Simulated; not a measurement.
# NbSnH5: one candidate of a structure search, part 3 of 3

Where does this trial cell of NbSnH5 go when cell and atoms are let free?

DFT PBE, scalar-relativistic, plane waves, PAW. The steps go on from the part before.

### Step 5. Full relaxation

The end of the coarse run is made exact in the group found at a tolerance of 0.06 Å and reduced to its primitive cell.

The input, input.yaml:

```yaml
crystal:
  lattice:
    - [4.0571804965, 0.0, 0.0]
    - [-2.0285902483, 3.5136213777, 0.0]
    - [0.0, 0.0, 5.4325229672]
  atoms:
    - { symbol: Nb, position: [0.0, 0.0, 0.5], spin: 0.44 }
    - { symbol: Sn, position: [0.0, 0.0, 0.0] }
    - { symbol: H, position: [0.5, 0.0, 0.5] }
    - { symbol: H, position: [0.0, 0.5, 0.5] }
    - { symbol: H, position: [0.5, 0.5, 0.5] }
    - { symbol: H, position: [0.3333333333, 0.6666666667, 0.5] }
    - { symbol: H, position: [0.6666666667, 0.3333333333, 0.5] }
basis:
  ecutwfc: 420
kpoints:
  mp_grid: { grid: [12, 12, 8] }
hamiltonian:
  xc: pbe
scf:
  occupations: { method: gaussian, width: 0.1 }
output:
  forces: true
  stress: true
  eigenvalues: true
  populations: true
  write_density: true
  write_potential: true
  elf: true
  volumetric_format: npy
magnetization:
  spin_polarized: true
relax:
  adjacent_minimum: "off"
  f_tol: 0.01
  max_steps: 80
  cell: { stress_tol: 0.05 }
```

Launch:

```console
$ dft run input.yaml --threads 1 --pin off --max-ram 2560MiB --backend cpu --events-out ev --progress --plain --runs-dir out
```

The log of the run:

```text
Warning: RAYON_NUM_THREADS=1 ignored (pool sized by the plan → 1); use --threads N
Engine: dft, x86_64-unknown-linux-gnu
Pseudopotentials: kind: paw
Pseudopotential: Nb, paw, valence charge 13, recommended cutoff 420 eV (normal), Nb.paw
Pseudopotential: Sn, paw, valence charge 14, recommended cutoff 420 eV (normal), Sn.paw
Pseudopotential: H, paw, valence charge 1, recommended cutoff 420 eV (normal), H.paw
Functional definition: PBE
  parameter kappa = 0.804
  parameter beta = 0.06672455060314922
  exchange = pbe_x(kappa = kappa, mu = beta*pi^2/3)
  correlation = pbe_c(beta = beta)
Crystal: 7 atoms, lattice volume = 77.443 Å³
Basis set: ecut = 420 eV, 1507 PW (Γ), exchange–correlation on 60×60×80 points (8 copies of the dense FFT grid, shifted against one another)
Bands: 24, of which v1, the nominal top of the filled ones, is band 16 counted from 1 (15 counted from 0)
Symmetry: 24 space group operations
Space group: P6/mmm (ITA 191), of the structure as read, at distance tolerance 4.3e-5 Å
Magnetic group: BNS 191.233 (UNI 1463), of the structure as read, at distance tolerance 4.3e-5 Å
k-points: 95 of 1152
Non-local potential: Nb, projectors of the file, l = 0: 3, l = 1: 2, l = 2: 2, l = 3: 1
Non-local potential: Sn, projectors of the file, l = 0: 2, l = 1: 2, l = 2: 2, l = 3: 2
Non-local potential: H, projectors of the file, l = 0: 2, l = 1: 1
PAW form: soft (Blöchl's): semilocal exchange-correlation on the pseudo side does not see the compensation charge
PAW one-centre angular grid: Nb, 590 points (default); XC on 64 Gauss nodes
PAW one-centre angular grid: Sn, 590 points (default); XC on 64 Gauss nodes
PAW one-centre angular grid: H, 110 points (default); XC on 64 Gauss nodes
Initial density: superposition of atomic densities (chi_scale 0.1, normalization cell, long waves kept (reshape's long-wave potential 0.12 eV rms))
Starting moments: Σ|m| = 0.44 μB on 1 of 7 sites
Initial wavefunctions: pseudopotential atomic-orbital guess
Functional: x = pbe(κ = 0.804, μ = 0.2195149727645171), c = pbe(β = 0.06672455060314922)
SCF iter   1: F=—  HF=-10652.728665 eV  |F-HF|=—  |Δ(HF+E_count)|=         —  Δρ=3.12e-2 (↑3.12e-2 ↓3.12e-2)  dr2=6.21e0  dr2_m=1.34e-3  M=0.470 μB ∫|m|=0.484 μB  β_m=0.30  ethr=3.10e-3  ⟨swp⟩=6.0  Hψ=22099  notcnv=0
Mixer restart at iter 1: flushing history
preconditioner: auto → Kerker (q_TF=auto, 2.355 Å⁻¹)  [metal: Δε(μ)=0.001 eV  Ē_g=14.494 eV  σ=0.100 eV  W_gap=0.00  n_scr=22 (ndim 8)  ℏωp=20.7 eV  f_vac=0.000  D(μ)=5.88/eV (n_scr^D=60)]
spin=Collinear: Kerker preconditioning applied to the charge; magnetization (m = ρ↑ − ρ↓) channel mixes plain (no charge-response kernel on spin).
SCF iter   2: F=—  HF=-10651.980925 eV  |F-HF|=—  |Δ(HF+E_count)|=   7.48e-1  Δρ=2.21e-2 (↑2.13e-2 ↓2.21e-2)  dr2=2.97e0  dr2_m=8.31e-4  M=0.469 μB ∫|m|=0.485 μB  β_m=0.62  ethr=3.10e-3  ⟨swp⟩=2.0  Hψ=7111  notcnv=0  defer=362
SCF iter   3: F=—  HF=-10651.243462 eV  |F-HF|=—  |Δ(HF+E_count)|=   7.37e-1  Δρ=4.93e-3 (↑4.93e-3 ↓4.59e-3)  dr2=1.79e-1  dr2_m=5.60e-4  M=0.504 μB ∫|m|=0.540 μB  β_m=0.72  ethr=3.10e-3  ⟨swp⟩=3.2  Hψ=8545  notcnv=0  defer=364
SCF iter   4: F=—  HF=-10651.203923 eV  |F-HF|=—  |Δ(HF+E_count)|=         —  Δρ=2.70e-3 (↑1.85e-3 ↓2.70e-3)  dr2=8.37e-3  dr2_m=1.92e-3  M=0.568 μB ∫|m|=0.637 μB  β_m=0.72  ethr=5.60e-4  ⟨swp⟩=2.1  Hψ=7143  notcnv=0  defer=402
Mixer restart at iter 4: flushing history
SCF iter   5: F=—  HF=-10651.208717 eV  |F-HF|=—  |Δ(HF+E_count)|=   4.79e-3  Δρ=1.91e-3 (↑1.25e-3 ↓1.91e-3)  dr2=3.27e-3  dr2_m=1.27e-3  M=0.613 μB ∫|m|=0.692 μB  β_m=0.68  ethr=2.62e-5  ⟨swp⟩=2.2  Hψ=5911  notcnv=0  defer=402
SCF iter   6: F=—  HF=-10651.211345 eV  |F-HF|=—  |Δ(HF+E_count)|=   2.63e-3  Δρ=1.15e-3 (↑1.15e-3 ↓1.02e-3)  dr2=5.43e-4  dr2_m=7.88e-4  M=0.704 μB ∫|m|=0.799 μB  β_m=0.93  ethr=1.02e-5  ⟨swp⟩=2.0  Hψ=7456  notcnv=0  defer=402
SCF iter   7: F=—  HF=-10651.212363 eV  |F-HF|=—  |Δ(HF+E_count)|=   1.02e-3  Δρ=9.02e-4 (↑9.02e-4 ↓5.31e-4)  dr2=5.86e-4  dr2_m=3.43e-4  M=0.786 μB ∫|m|=0.896 μB  β_m=0.97  ethr=1.70e-6  ⟨swp⟩=2.1  Hψ=7661  notcnv=0  defer=402
SCF iter   8: F=—  HF=-10651.212592 eV  |F-HF|=—  |Δ(HF+E_count)|=   2.29e-4  Δρ=2.35e-4 (↑1.69e-4 ↓2.35e-4)  dr2=1.17e-4  dr2_m=7.65e-6  M=0.848 μB ∫|m|=0.970 μB  β_m=0.91  ethr=1.70e-6  ⟨swp⟩=2.2  Hψ=7588  notcnv=0  defer=402
SCF iter   9: F=—  HF=-10651.212685 eV  |F-HF|=—  |Δ(HF+E_count)|=   9.30e-5  Δρ=1.30e-4 (↑7.90e-5 ↓1.30e-4)  dr2=8.60e-5  dr2_m=2.11e-6  M=0.857 μB ∫|m|=0.981 μB  β_m=0.96  ethr=3.65e-7  ⟨swp⟩=2.0  Hψ=7086  notcnv=0  defer=402
SCF iter  10: F=—  HF=-10651.212708 eV  |F-HF|=—  |Δ(HF+E_count)|=   2.31e-5  Δρ=7.34e-5 (↑4.34e-5 ↓7.34e-5)  dr2=1.17e-5  dr2_m=1.58e-6  M=0.866 μB ∫|m|=0.991 μB  β_m=0.98  ethr=2.69e-7  ⟨swp⟩=2.2  Hψ=6424  notcnv=0  defer=402
SCF iter  11: F=—  HF=-10651.212713 eV  |F-HF|=—  |Δ(HF+E_count)|=   5.26e-6  Δρ=2.20e-5 (↑2.20e-5 ↓1.69e-5)  dr2=5.56e-7  dr2_m=2.26e-7  M=0.876 μB ∫|m|=1.004 μB  β_m=0.99  ethr=3.64e-8  ⟨swp⟩=2.0  Hψ=7630  notcnv=0  defer=402
SCF iter  12: F=—  HF=-10651.212714 eV  |F-HF|=—  |Δ(HF+E_count)|=   3.04e-7  Δρ=8.36e-6 (↑8.36e-6 ↓6.68e-6)  dr2=2.50e-8  dr2_m=3.81e-8  M=0.874 μB ∫|m|=1.001 μB  β_m=0.99  ethr=1.74e-9  ⟨swp⟩=2.2  Hψ=7691  notcnv=0  defer=402
SCF iter  13: F=—  HF=-10651.212714 eV  |F-HF|=—  |Δ(HF+E_count)|=   2.38e-8  Δρ=2.25e-6 (↑1.70e-6 ↓2.25e-6)  dr2=8.57e-10  dr2_m=2.65e-9  M=0.875 μB ∫|m|=1.002 μB  β_m=1.00  ethr=7.81e-11  ⟨swp⟩=2.6  Hψ=7825  notcnv=0  defer=402
SCF iter  14: F=-10651.212714 eV  HF=-10651.212714 eV  |F-HF|=1.82e-12  |Δ(HF+E_count)|=   3.48e-9  Δρ=1.82e-7 (↑1.82e-7 ↓1.27e-7)  dr2=8.91e-11  dr2_m=2.99e-12  M=0.874 μB ∫|m|=1.001 μB  ethr=2.68e-12  ⟨swp⟩=11.7  Hψ=28778  notcnv=0
SCF 1 converged in 14 iterations: F = -10651.212714 eV  dr2 = 8.91e-11
relax step   1: F+E_penalty+E_count = -10651.21271353 eV  Δ(F+E_penalty+E_count) = +0.000e0 eV  max|allowed force component| = 2.313e-18 eV/Å  Δτ_max = 0.0000 Å  P = +0.810 GPa  Ω = 77.443 Å³  (14 SCF iters, dr2 threshold 1.00e-7 eV, accepted)
[... 20 lines left out ...]
relax step   2: F+E_penalty+E_count = -10651.21899127 eV  Δ(F+E_penalty+E_count) = -6.278e-3 eV  max|allowed force component| = 1.363e-18 eV/Å  Δτ_max = 0.0000 Å  P = -0.302 GPa  Ω = 78.874 Å³  energy of the carried Pulay correction = -1.361e-3 eV  (10 SCF iters, dr2 threshold 7.00e-7 eV, accepted)
[... 13 lines left out ...]
relax step   3: F+E_penalty+E_count = -10651.22013577 eV  Δ(F+E_penalty+E_count) = -1.144e-3 eV  max|allowed force component| = 1.198e-18 eV/Å  Δτ_max = 0.0000 Å  P = +0.023 GPa  Ω = 78.449 Å³  energy of the carried Pulay correction = -9.813e-4 eV  (8 SCF iters, dr2 threshold 7.00e-7 eV, accepted)
[... 11 lines left out ...]
relax step   4: F+E_penalty+E_count = -10651.22117838 eV  Δ(F+E_penalty+E_count) = -1.043e-3 eV  max|allowed force component| = 7.538e-19 eV/Å  Δτ_max = 0.0000 Å  P = +0.028 GPa  Ω = 78.449 Å³  stress off target by 3.51e-2 GPa  SCF on the basis re-selected at this cell (its energy is not comparable with the rows above)  (7 SCF iters)
basis re-selected at this cell: Δ(F+E_penalty+E_count) = -1.043e-3 eV, ΔP = +0.005 GPa vs the last step (what re-selecting the basis moved, of the pressure what is left beyond the Pulay correction that the steps carried, after the strain that the cell walked since its last selection, with what the two solves' SCF thresholds leave and, on support functions, any second-order correction that the steps lacked; it is no measure of the basis error at this ecutwfc). This SCF's stress stands 3.51e-2 GPa from its target on what of the cell is left free (relax.cell.stress_tol is 5.00e-2 GPa) and its largest allowed force component is 7.54e-19 eV/Å (relax.f_tol is 1.00e-2 eV/Å): within both
SCF converged after 7 iterations
Magnetization: 1.0551 μB (16.5276 up, 15.4724 down)
Absolute magnetization: 1.2120 μB (∫|ρ↑−ρ↓|, with the PAW one-centre terms)
Spin contamination: 0.0344 ħ² per cell (⟨S²⟩ above its minimum at these occupations)
Per-site moments (μB) at R_I (Å): [(0.4730795570362027, 0.8362267589787148), (0.003907718684059477, 1.1365541219924755), (-0.0053503543635740475, 0.4827957443999292), (-0.005350354363573971, 0.48279574439992917), (-0.005350354363573976, 0.48279574439992906), (-0.0010257090505919398, 0.48279574439992917), (-0.001025709050591952, 0.48279574439992906)]
Free energy (F): -10651.221178 eV
Harris-Foulkes:  -10651.221178 eV  (|F-HF|=2.18e-11)
Internal energy: -10651.206429 eV  (E = F + TS)
E sigma→0 (E₀):  -10651.213804 eV
Entropy (-TS):   -0.014749 eV (-2.107 meV/atom)
Fermi energy:    7.728863 eV
--- Per-component energies (eV) ---
  E_band       = -329.560932
  E_kinetic    = 646.609924
  E_local      = -2307.905505  (includes V_loc(G=0)·N_el)
  E_nonlocal   = 95.863394
  E_hartree    = 1032.630963
  E_xc         = -601.225693
  E_vxc        = -364.809603  (∫ρ·V_xc dr)
  E_paw        = -7211.537503  (= ΣΔE_a)
  E_vpaw       = -464.575562  (= ΣTr[D̂ρ^β])
  E_aug_tail   = -0.005661  (compensation charges beyond the density's cutoff)
  E_ewald      = -2305.636348
  E_smearing   = -0.014749  (= −TS)
  E_closure    = 0.000000  (closes the sum)
  Σ components = -10651.221178   (vs F -10651.221178, Δ=0.00e0)
--- Forces (eV/Å), atoms counted from 1 ---
  atom   1  Nb     0.00000000     0.00000000     0.00000000
  atom   2  Sn     0.00000000    -0.00000000     0.00000000
  atom   3  H      0.00000000    -0.00000000     0.00000000
  atom   4  H     -0.00000000     0.00000000     0.00000000
  atom   5  H      0.00000000    -0.00000000     0.00000000
  atom   6  H     -0.00000000     0.00000000    -0.00000000
  atom   7  H      0.00000000    -0.00000000     0.00000000
  max |Σ_I F_I| component: 5.78e-19 eV/Å
--- Stress (GPa, compression-positive) ---
        0.035102      -0.000000      -0.000000
       -0.000000       0.035102      -0.000000
       -0.000000      -0.000000       0.015064
  P = ⅓ Tr σ = 0.0284 GPa (0.284 kbar)
--- Band table (eV; the first three rows and the last of 190) ---
  k-point 0 ↑: bands = ["-47.8553", "-24.1610", "-24.1610", "-23.6855", "-13.4178", "-13.4178", "-13.3167", "-13.2775", "-13.2775", "-4.8994", "0.1289", "2.5570", "2.5570", "4.4050", "6.1410", "7.8137", "7.8137", "9.6800", "10.8925", "10.8925", "13.8855", "13.8855", "14.8462", "15.6916"]
  k-point 1 ↑: bands = ["-47.8553", "-24.1610", "-24.1610", "-23.6877", "-13.4178", "-13.4178", "-13.3099", "-13.2770", "-13.2770", "-4.8921", "0.1537", "2.5573", "2.5573", "4.4059", "5.9045", "7.7260", "7.7260", "9.9796", "11.0987", "11.0987", "13.8871", "13.8871", "14.2186", "16.0330"]
  k-point 2 ↑: bands = ["-47.8552", "-24.1612", "-24.1612", "-23.6928", "-13.4178", "-13.4178", "-13.2936", "-13.2758", "-13.2758", "-4.8743", "0.2186", "2.5583", "2.5583", "4.4090", "5.4151", "7.5419", "7.5419", "10.6503", "11.6153", "11.6153", "13.5525", "13.8914", "13.8914", "15.9663"]
  k-point 94 ↓: bands = ["-47.3118", "-23.6343", "-23.6343", "-23.0231", "-13.4126", "-13.4126", "-13.2762", "-13.2762", "-13.2526", "-1.8319", "-1.8319", "2.0263", "3.5505", "5.7381", "5.7381", "5.7656", "8.9017", "8.9017", "9.9431", "9.9431", "13.0389", "14.2407", "14.2407", "15.5109"]
--- Relaxed structure (3 steps of the walk, 3 accepted, 1 SCFs on fresh bases) ---
  F+E_penalty+E_count = -10651.22117838 eV   max|allowed force component| = 7.538e-19 eV/Å   (the final SCF, on the basis selected at the relaxed cell)
  cell:  # Å, volume = 78.4489 Å³
    - [4.0544327708058905, 2.8847841902922168e-11, 2.444236720545951e-34]
    - [-2.0272163854279284, 3.511241777439608, 1.953038278961415e-34]
    - [3.2728078361234515e-34, 4.909211754185178e-34, 5.510565439963517]
  atoms:
    - { symbol: Nb, position: [1.117702179003582e-35, -8.156733100693476e-37, 0.5] }
    - { symbol: Sn, position: [-6.569619329208784e-35, -4.241501211343275e-36, -5.147557589468029e-85] }
    - { symbol: H, position: [0.49999999999999994, -6.990705945805753e-35, 0.5] }
    - { symbol: H, position: [5.551115123125783e-17, 0.5, 0.5] }
    - { symbol: H, position: [0.5, 0.49999999999999994, 0.5] }
    - { symbol: H, position: [0.3333333333333333, 0.6666666666666667, 0.5] }
    - { symbol: H, position: [0.6666666666666665, 0.33333333333333326, 0.5] }
--- Löwdin populations: 7 sites ---
  site symbol       q [e]    m [muB]
     0     Nb     12.8901     1.1201
     1     Sn     14.0298    -0.0291
     2      H      1.0538    -0.0123
     3      H      1.0538    -0.0123
     4      H      1.0538    -0.0123
     5      H      0.8933    -0.0018
     6      H      0.8933    -0.0018
  spilling = 0.004129 (of n_electrons = 32.000000)
```

Run time: 3.5 min. Hardware: 1 thread of Intel Xeon at 2.50GHz (Skylake/Cascade Lake), shared host; peak memory 0.61 GiB.

Relaxation path:

| step | E - E(step 1) (eV/cell) | largest force component (eV/Å) | pressure (GPa) | volume (Å³) |
| --- | --- | --- | --- | --- |
| 1 | 0.0000 | 0.0000 | 0.81 | 77.44 |
| 2 | -0.0063 | 0.0000 | -0.30 | 78.87 |
| 3 | -0.0074 | 0.0000 | 0.02 | 78.45 |
| 4 | -0.0085 | 0.0000 | 0.03 | 78.45 |

Step 1 is the start. Step 4 repeats the geometry before it on a plane-wave basis chosen anew for that cell, so its energy need not be comparable with the rows above.

|  | before | after | change |
| --- | --- | --- | --- |
| a (Å) | 4.057 | 4.054 | -0.1 % |
| b (Å) | 4.057 | 4.054 | -0.1 % |
| c (Å) | 5.433 | 5.511 | +1.4 % |
| volume (Å³/atom) | 11.06 | 11.21 | +1.3 % |
| shortest distance (Å) | 1.171 | 1.170 | -0.1 % |
| space group (0.01 Å) | P6/mmm | P6/mmm | same |

Forces and stress were held to the start's 24 operations: a distortion of lower symmetry was not tested.

Per atom:

```tsv
atom	moment in the atom's sphere (μB)	Löwdin electrons
Nb1	0.47	12.89
Sn2	0.00	14.03
H3	-0.01	1.05
H4	-0.01	1.05
H5	-0.01	1.05
H6	0.00	0.89
H7	0.00	0.89
```

Density in a lattice plane of the grid's cell (edges 4.05 and 5.51 Å, at 1.000 of the third edge), which holds Nb and Sn and H.

Ten even steps from '0' (0.04 e/Å³) to '9' (16.58 e/Å³):
```
652100000000000125
221000000000000012
000000000000000000
000000000000000000
000000000000000000
000000000000000000
000000000000000000
221000000000000012
222100000000000122
222100000100000122
222100000000000122
221000000000000012
000000000000000000
000000000000000000
000000000000000000
000000000000000000
000000000000000000
221000000000000012
652100000000000125
974100000000000147
```
Columns run along the first of these edges and rows up along the second, over one cell in 18 and 20 even steps from the bottom left corner. Atoms in the plane (fractional): Nb at (0.00, 0.50), Sn at (1.00, 1.00), H at (0.50, 0.50).

ELF in the same plane.

Ten even steps from ' ' (0.00) to '@' (0.99):
```
    ..::------::......::------::..  
....::------==::......::==------::..
--------======::......::======------
======++++++--::......::--++++++====
============::....  ....::==========
::::::::::::::..........::::::::::::
++====--::....::======::....::--====
**####++::..::++%%%%%%++::..::++####
--++##**--..--%%@@@@@@%%--..--**##++
  --**##==..==%%@@@@@@%%==..==##**--
--++##**--..--%%@@@@@@%%--..--**##++
**####++::..::++%%%%%%++::..::++####
++====--::....::======::....::--====
::::::::::::::..........::::::::::::
============::....  ....::==========
======++++++--::......::--++++++====
--------======::......::======------
....::------==::......::==------::..
    ..::------::......::------::..  
      ::------::......::------::    
```
Columns run along the first of these edges and rows up along the second, over one cell in 18 and 20 even steps from the bottom left corner. Atoms in the plane (fractional): Nb at (0.00, 0.50), Sn at (1.00, 1.00), H at (0.50, 0.50).

Both are smooth fields of the valence electrons: close to the nuclei they are not physical.

Spin density (up less down) in a lattice plane of the grid's cell (edges 4.05 and 5.51 Å, at 1.000 of the third edge), which holds Nb and Sn and H.

Values in e/Å³, 12 rows by 8 columns:
```
 0.01  0.00  0.00  0.00  0.00  0.00  0.00  0.00
 0.01  0.01  0.00  0.00  0.00  0.00  0.00  0.01
 0.01  0.02  0.01  0.00  0.00  0.00  0.01  0.02
 0.02  0.07  0.04  0.01  0.00  0.01  0.04  0.07
 0.11  0.21  0.06  0.01 -0.01  0.01  0.06  0.21
 0.19  0.11  0.04  0.00 -0.03  0.00  0.04  0.11
 0.11  0.21  0.06  0.01 -0.01  0.01  0.06  0.21
 0.02  0.07  0.04  0.01  0.00  0.01  0.04  0.07
 0.01  0.02  0.01  0.00  0.00  0.00  0.01  0.02
 0.01  0.01  0.00  0.00  0.00  0.00  0.00  0.01
 0.01  0.00  0.00  0.00  0.00  0.00  0.00  0.00
 0.01  0.00  0.00  0.00  0.00  0.00  0.00  0.00
```
Columns run along the first of these edges and rows up along the second, over one cell in 8 and 12 even steps from the bottom left corner. Atoms in the plane (fractional): Nb at (0.00, 0.50), Sn at (1.00, 1.00), H at (0.50, 0.50).

The highest ELF values outside the cores: 1.00 at H; 0.57 beside Sn, off the lines to its neighbours, 1.5 Å from Sn.

### Step 6. What came out

This closing draws on all 3 parts. Changes of volume or cell count from the first structure of part 1.

```
                                                                       quantity                                                                       value
                                         symmetry at the end (tolerance 0.05 Å)                                                space group P6/mmm (No. 191)
                                                              conventional cell  a = 4.054 Å, b = 4.054 Å, c = 5.511 Å, α = 90.00°, β = 90.00°, γ = 120.00°
                                                                         volume                                                               11.21 Å³/atom
energy over the elements (uncorrected; H, N, O, F and Cl as molecules), grey Sn                                                               +0.66 eV/atom
                                                                gap on the mesh                                                                none (metal)
                                                                   total moment                                                                1.06 μB/cell
```

In words: The symmetry goes from space group P-62m (No. 189) to space group P6/mmm (No. 191), and the volume per atom shrinks by 9.2 % from the first guess. With a positive formation energy it can't be a ground state. No finished test with a distortion of lower symmetry is shown, so the end may be a saddle point. Other magnetic orders were not searched.
